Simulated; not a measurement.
# LiFeP: the cost of one run

Program: an electronic-structure code. Level of theory: DFT r²SCAN, scalar-relativistic, plane waves, PAW (the target; the first runs use scalar-relativistic PBE). These are calculated values, not measurements.

## Step 1: The system as given

It takes space group P4/nmm (No. 129, tetragonal). Conventional cell: a = 3.667 Å, b = 3.667 Å, c = 5.829 Å, α = 90.00°, β = 90.00°, γ = 90.00°. Li (site symmetry 4mm) has 5 P at 2.63 to 2.72 Å and 4 Fe at 2.72 Å as nearest neighbours. Fe (site symmetry -4m2) has 4 P at 2.19 Å as nearest neighbours. Around P (site symmetry 4mm) lie 4 Fe at 2.19 Å and 5 Li at 2.63 to 2.72 Å.

Structure file:

```
CELL_PARAMETERS angstrom
3.66693 0.00000 0.00000
0.00000 3.66693 0.00000
0.00000 0.00000 5.82930
ATOMIC_POSITIONS crystal
Li 0.00000 0.50000 0.65454
Li 0.50000 0.00000 0.34546
Fe 0.00000 0.00000 0.00000
Fe 0.50000 0.50000 0.00000
P 0.50000 0.00000 0.79579
P 0.00000 0.50000 0.20421
```

## Step 2: Relaxing cell and atoms (PBE, 6×6×4 mesh)

File input.yaml:

```yaml
crystal:
  lattice:
    - [3.6669254, 0.0, 0.0]
    - [0.0, 3.6669254, 0.0]
    - [0.0, 0.0, 5.82930352]
  atoms:
    - { symbol: Li, position: [0.0, 0.5, 0.65453739] }
    - { symbol: Li, position: [0.5, 0.0, 0.34546261] }
    - { symbol: Fe, position: [0.0, 0.0, 0.0] }
    - { symbol: Fe, position: [0.5, 0.5, 0.0] }
    - { symbol: P, position: [0.5, 0.0, 0.79578922] }
    - { symbol: P, position: [0.0, 0.5, 0.20421078] }
basis:
  ecutwfc: 420
  ecutrho_ratio: 4
kpoints:
  mp_grid: { grid: [6, 6, 4] }
hamiltonian:
  xc: pbe
scf:
  occupations: { method: gaussian, width: 0.05 }
output:
  forces: true
  stress: true
  eigenvalues: true
relax:
  f_tol: 0.03
  max_steps: 60
  cell: { stress_tol: 0.3 }
```

Command:

```console
> dft run input.yaml --threads 2 --pin off --max-ram 5120MiB --backend cpu --events-out ev --progress --plain --runs-dir out
```

Q: Estimate wall time and peak memory on 2 threads of AMD EPYC 9R45 (Zen 5), shared host.

About 4.2 s, with a peak of 0.43 GiB.
